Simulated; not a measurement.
## CH₃ClSSn, SMILES C[S][Sn][Cl]: a rigid scan of one bond angle, step by step

With the program's Python interface.

The cells in order, each with its output:

```python
import dft
from ase import Atoms
```

```python
BASIS_SET = 'def2-SVP'
FUNCTIONAL = 'cam_b3lyp'
FMAX = 0.02
```

```python
atoms = Atoms(['C', 'S', 'Sn', 'Cl', 'H', 'H', 'H'], positions=[
    [-0.2397, 0.7081, -0.577],
    [-0.2668, 0.9189, 1.2194],
    [-0.3083, -1.4679, 1.5787],
    [1.7271, -2.4148, 0.6335],
    [0.6194, 0.2036, -0.9493],
    [-1.1988, 0.2192, -0.9073],
    [-0.2717, 1.765, -1.0437],
])

# start the scan from a relaxed geometry
first = dft.Crystal.molecule_from_ase(atoms).calculation()
first = first.basis(gaussian=BASIS_SET)
first = first.functional(FUNCTIONAL)
first = first.relax(force_tolerance=FMAX, max_steps=80)
atoms.positions = first.run(threads=1).report['positions_ang']
```

```python
rows = []
for angle in [90, 100, 110, 120, 135, 150, 165, 179]:
    bent = atoms.copy()
    bent.set_angle(0, 1, 2, angle, indices=[2, 3])
    job = (
        dft.Crystal.molecule_from_ase(bent).calculation()
        .basis(gaussian=BASIS_SET)
        .functional(FUNCTIONAL)
    )
    rows.append((angle, job.run(threads=1).report['free_energy_ev']))
floor = min(e for _, e in rows)
for angle, e in rows:
    print(f'angle C0-S1-Sn2 = {angle:3d} deg   {1000 * (e - floor):9.1f} meV')
```

    angle C0-S1-Sn2 =  90 deg       865.4 meV
    angle C0-S1-Sn2 = 100 deg       137.4 meV
    angle C0-S1-Sn2 = 110 deg         0.0 meV
    angle C0-S1-Sn2 = 120 deg        84.5 meV
    angle C0-S1-Sn2 = 135 deg       362.6 meV
    angle C0-S1-Sn2 = 150 deg       703.0 meV
    angle C0-S1-Sn2 = 165 deg      1016.0 meV
    angle C0-S1-Sn2 = 179 deg      1187.9 meV

The scan is rigid, and the energies are electronic, in a modest basis. The zero is the lowest point of the grid, which needn't be the minimum. def2 sets replace the cores of elements past krypton by effective core potentials. Timing: 110 s on 1 thread of Arm Neoverse V1, with other jobs on the host, peak memory 0.32 GiB.
